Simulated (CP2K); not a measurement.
# GFN2-xTB run of CH2BBrO (SMILES O=CBBr)

What is the energy change on altering one bond length of CH2BBrO at GFN2-xTB? 

The results are computed with CP2K 2026.2.

2 further runs of the same task are left out: 2 set aside as unsound or not needed.

## 1. Starting point

CH2BBrO: 6 atoms, total charge 0, spin state singlet. SMILES: `O=CBBr`. The shape is that of a GFN2-xTB optimisation. This is one conformer, not always the lowest.

Bond lengths: O1–C2 1.210 Å, C2–B3 1.600 Å, B3–Br4 1.841 Å, C2–H5 1.114 Å, B3–H6 1.170 Å. Angles: O1–C2–B3 124.6°, C2–B3–Br4 118.3°, O1–C2–H5 118.6°, B3–C2–H5 116.8°, C2–B3–H6 121.4°, Br4–B3–H6 120.3°.

## 2. Energy and gradient at GFN2-xTB

Input file run.inp:

```
&GLOBAL
  PROJECT run
  RUN_TYPE ENERGY_FORCE
  PRINT_LEVEL MEDIUM
&END GLOBAL

&FORCE_EVAL
  METHOD Quickstep
  &DFT
    CHARGE 0
    MULTIPLICITY 1
    &QS
      METHOD XTB
      EPS_DEFAULT 1.0E-10
      &XTB
        GFN_TYPE TBLITE
        &TBLITE
          METHOD GFN2
        &END TBLITE
        CHECK_ATOMIC_CHARGES F
      &END XTB
    &END QS
    &POISSON
      PERIODIC NONE
      POISSON_SOLVER ANALYTIC
    &END POISSON
    &SCF
      SCF_GUESS ATOMIC
      EPS_SCF 1.0E-07
      MAX_SCF 150
      ADDED_MOS 8
      &DIAGONALIZATION
        ALGORITHM STANDARD
      &END DIAGONALIZATION
      &MIXING
        METHOD DIRECT_P_MIXING
        ALPHA 0.4
      &END MIXING
      &SMEAR ON
        METHOD FERMI_DIRAC
        ELECTRONIC_TEMPERATURE [K] 300
      &END SMEAR
    &END SCF
    &PRINT
      &MOMENTS
        PERIODIC F
        REFERENCE COM
        MAX_MOMENT 1
      &END MOMENTS
      &MO ON
        ENERGIES T
        OCCUPATION_NUMBERS T
        NDIGITS 6
        &EACH
          QS_SCF 0
        &END EACH
        ADD_LAST NUMERIC
      &END MO
      &HIRSHFELD OFF
      &END HIRSHFELD
    &END PRINT
  &END DFT
  &SUBSYS
    &CELL
      ABC [angstrom] 16 15 13.4
      PERIODIC NONE
    &END CELL
    &COORD
      O      8.884950     5.981770     5.976820
      C      8.966570     7.087980     6.461330
      B      7.714410     7.980770     6.902250
      Br     6.022190     7.330280     6.584630
      H      9.977810     7.526500     6.621140
      H      7.859080     9.018230     7.423180
    &END COORD
  &END SUBSYS
  &PRINT
    &FORCES ON
    &END FORCES
  &END PRINT
&END FORCE_EVAL
```

Started as:

```
$ OMP_NUM_THREADS=1 cp2k.psmp -i run.inp > run.out 2>&1
```

The log of the run (excerpt; [...] marks lines left out):

```text
CP2K| version string:                                       CP2K version 2026.2
[...]
 GLOBAL| Method name                                                        CP2K
[...]
 GLOBAL| Run type                                                   ENERGY_FORCE
[...]
                             - Atoms:                                          6
[...]
                             - Spherical basis functions:                     23
[...]
 Number of electrons:                                                         22
[...]
  *** SCF run converged in    24 steps ***
[...]
  Fermi energy:                                                -0.38015363025935
[...]
 TB_DIPOLE| Moment [Debye]         -0.02680569       2.09747409       0.94181305
 TB_DIPOLE| Derivative [a.u.]       0.00000000       0.00000000       0.00000000
[...]
 ENERGY| Total FORCE_EVAL ( QS ) energy [hartree]            -12.521142727002900
 FORCES| Atomic forces [hartree/bohr]
 FORCES|   Atom     x               y               z               |f|
 FORCES|      1  3.00537560E-05  4.12238632E-04  2.65631437E-04   4.91328788E-04
 FORCES|      2 -9.44370076E-05 -3.85798788E-04 -2.31662879E-04   4.59811638E-04
 FORCES|      3 -9.96476456E-05 -2.81189195E-05  3.03574441E-04   3.20745644E-04
 FORCES|      4  1.16758216E-04  8.57589717E-05 -1.18694235E-04   1.87284286E-04
 FORCES|      5  2.49154636E-05  5.56881934E-05 -9.84857389E-05   1.15850749E-04
 FORCES|      6  2.23572179E-05 -1.39768089E-04 -1.20363025E-04   1.85801566E-04
 FORCES| Sum    -8.32938319E-17  4.01561380E-16  2.51534904E-17
 FORCES| Total atomic force                                       4.10879669E-16
[...]
```

Wall time 0.44 s (1 thread of Arm Neoverse N1, shared host); peak memory 0.14 GiB.

## 3. The distorted shape, same level

Input file mol.inp:

```
&GLOBAL
 PROJECT_NAME mol
 RUN_TYPE ENERGY_FORCE
 PRINT_LEVEL MEDIUM
&END GLOBAL

&FORCE_EVAL
 METHOD QS
 &DFT
  CHARGE 0
  MULTIPLICITY 1
  &QS
   METHOD XTB
   EPS_DEFAULT 1.0E-10
   &XTB
    GFN_TYPE TBLITE
    &TBLITE
     METHOD GFN2
    &END TBLITE
    CHECK_ATOMIC_CHARGES F
   &END XTB
  &END QS
  # isolated system
  &POISSON
   PERIODIC NONE
   POISSON_SOLVER ANALYTIC
  &END POISSON
  &SCF
   SCF_GUESS ATOMIC
   EPS_SCF 1.0E-07
   MAX_SCF 150
   ADDED_MOS 8
   &DIAGONALIZATION
    ALGORITHM STANDARD
   &END DIAGONALIZATION
   &MIXING
    METHOD DIRECT_P_MIXING
    ALPHA 0.4
   &END MIXING
   &SMEAR ON
    METHOD FERMI_DIRAC
    ELECTRONIC_TEMPERATURE [K] 300
   &END SMEAR
  &END SCF
  &PRINT
   &MOMENTS
    PERIODIC F
    REFERENCE COM
    MAX_MOMENT 1
   &END MOMENTS
   &MO ON
    ENERGIES T
    OCCUPATION_NUMBERS T
    NDIGITS 6
    &EACH
     QS_SCF 0
    &END EACH
    ADD_LAST NUMERIC
   &END MO
   &HIRSHFELD OFF
   &END HIRSHFELD
  &END PRINT
 &END DFT
 # atoms, cell and kinds
 &SUBSYS
  &CELL
   ABC [angstrom] 16 15.7 13.8
   PERIODIC NONE
  &END CELL
  &COORD
   O      8.884950     6.020536     6.020543
   C      8.966570     7.126746     6.505053
   B      7.714410     8.019536     6.945973
   Br     6.022190     7.369046     6.628353
   H      9.977810     7.565266     6.664863
   H      7.945881     9.679464     7.779457
  &END COORD
 &END SUBSYS
 &PRINT
  &FORCES ON
  &END FORCES
 &END PRINT
&END FORCE_EVAL
```

Started as:

```
$ OMP_NUM_THREADS=1 cp2k.psmp -i mol.inp -o mol.out
```

The log of the run (excerpt; [...] marks lines left out):

```text
CP2K| version string:                                       CP2K version 2026.2
[...]
 GLOBAL| Method name                                                        CP2K
[...]
 GLOBAL| Run type                                                   ENERGY_FORCE
[...]
                             - Atoms:                                          6
[...]
                             - Spherical basis functions:                     23
[...]
 Number of electrons:                                                         22
[...]
  *** SCF run converged in    26 steps ***
[...]
  Fermi energy:                                                -0.38665323512056
[...]
 TB_DIPOLE| Moment [Debye]         -0.13649719       1.11731158       0.45293938
 TB_DIPOLE| Derivative [a.u.]       0.00000000       0.00000000       0.00000000
[...]
 ENERGY| Total FORCE_EVAL ( QS ) energy [hartree]            -12.448003005158087
 FORCES| Atomic forces [hartree/bohr]
 FORCES|   Atom     x               y               z               |f|
 FORCES|      1 -3.93335400E-03  4.60549870E-03  2.28203375E-03   6.47221523E-03
 FORCES|      2  6.48791161E-03  4.45856050E-03  2.15027953E-03   8.16060419E-03
 FORCES|      3 -2.01718969E-03  4.39697960E-02  2.26126787E-02   4.94847982E-02
 FORCES|      4  8.26339683E-03  7.86605598E-03  3.69181563E-03   1.19911662E-02
 FORCES|      5 -2.30238295E-04 -4.88590896E-04 -4.55509423E-04   7.06554719E-04
 FORCES|      6 -8.57052645E-03 -6.04113203E-02 -3.02812982E-02   6.81170944E-02
 FORCES| Sum    -9.88792381E-17  2.77555756E-17 -1.56125113E-16
 FORCES| Total atomic force                                       1.86875698E-16
[...]
```

Wall time 0.42 s (1 thread of Arm Neoverse N1, shared host); peak memory 0.14 GiB.

## 4. Outcome

At GFN2-xTB:

| quantity | value |
| --- | --- |
| first shape: total energy | -12.52114 Eh |
| first shape: dipole moment (from atomic charges alone) | 2.30 D |
| first shape: HOMO energy | -11.15 eV |
| first shape: LUMO energy | -9.54 eV |
| first shape: HOMO–LUMO gap | 1.62 eV |
| first shape: largest force on an atom | 0.025 eV/Å |
| distorted shape: total energy | -12.44800 Eh |
| distorted shape: dipole moment (from atomic charges alone) | 1.21 D |
| distorted shape: HOMO energy | -11.32 eV |
| distorted shape: LUMO energy | -9.72 eV |
| distorted shape: HOMO–LUMO gap | 1.59 eV |
| distorted shape: largest force on an atom | 3.503 eV/Å |
| energy change with the B3–H6 bond stretched from 1.170 to 1.872 Å | 1.990 eV |

**Reading.** With the B3–H6 bond stretched from 1.170 to 1.872 Å the energy rises by 1.99 eV (46 kcal/mol). The dipole (first shape) comes from point charges on the atoms alone, without atomic dipoles, so it is partial. The dipole (distorted shape) comes from point charges on the atoms alone, without atomic dipoles, so it is partial.
